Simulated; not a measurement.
Write a Python script for the DFT code, driven from Python that makes a ladder of basis sets of FRb. Settings (for the species named): Hartree-Fock, def2-SVP basis, multiplicity 1. The script varies basis: def2-SVP, def2-SVPD, def2-TZVP, def2-TZVPP.

```yaml
atoms:
  - { symbol: Rb, position_ang: [0.0000, 0.0000, 0.0000] }
  - { symbol: F, position_ang: [0.0000, 0.0000, 2.6750] }
```

`basis_frb.py`:
```python
from dataclasses import dataclass

import dft as az


@dataclass(frozen=True)
class RunConfig:
    functional: str = "hf"


opts = RunConfig()


def main() -> None:
    geometry_ang = [
        ("Rb", [0.0, 0.0, 0.0]),
        ("F", [0.0, 0.0, 2.675]),
    ]
    geometry = az.Crystal.molecule()
    for symbol, xyz in geometry_ang:
        geometry = geometry.atom(symbol, xyz)

    calc = geometry.calculation().functional(opts.functional)

    energies = {}
    for basis in ["def2-SVP", "def2-SVPD", "def2-TZVP", "def2-TZVPP"]:
        summary = calc.basis(gaussian=basis).run(threads=1, backend="cpu").report
        size = summary["n_frozen"] + summary["n_occupied"][0] + summary["n_virtual"][0]
        energies[basis] = (summary["reference_energy_ev"] / 27.211386246, summary["free_energy_ev"] / 27.211386246)
        print(f"{basis:14s} {size:4d} orbitals  reference {energies[basis][0]:14.6f} Ha  total {energies[basis][1]:14.6f} Ha")

    last = energies["def2-TZVPP"][1]
    for basis, (_, total) in energies.items():
        print(f"{basis:14s} lies {27.211386 * (total - last):9.4f} eV above def2-TZVPP")


if __name__ == "__main__":
    main()
```

```console
$ python basis_frb.py
def2-SVP         38 orbitals  reference    -123.170941 Ha  total    -123.170941 Ha
def2-SVPD        50 orbitals  reference    -123.198418 Ha  total    -123.198418 Ha
def2-TZVP        64 orbitals  reference    -123.310485 Ha  total    -123.310485 Ha
def2-TZVPP       71 orbitals  reference    -123.310670 Ha  total    -123.310670 Ha
def2-SVP       lies    3.8022 eV above def2-TZVPP
def2-SVPD      lies    3.0545 eV above def2-TZVPP
def2-TZVP      lies    0.0050 eV above def2-TZVPP
def2-TZVPP     lies    0.0000 eV above def2-TZVPP
```

Against def2-SVP: def2-SVPD -27.5 mHa, def2-TZVP -139.5 mHa and def2-TZVPP -139.7 mHa. The last step alone is -0.18 mHa (these two sets differ little on atoms other than hydrogen).

Caveats:
- The drop along the ladder measures the basis error, and is no property of the molecule.
- The geometry is a force-field or estimated start, not a minimum of this method, and the last set is no limit. Much of the fall in a total is atomic energy, which cancels in bond and reaction energies.
- def2 sets replace the cores of elements past krypton by effective core potentials.
- Finished in 1 s on 1 thread of Arm Neoverse V2, with other jobs on the host, peak memory 0.15 GiB.
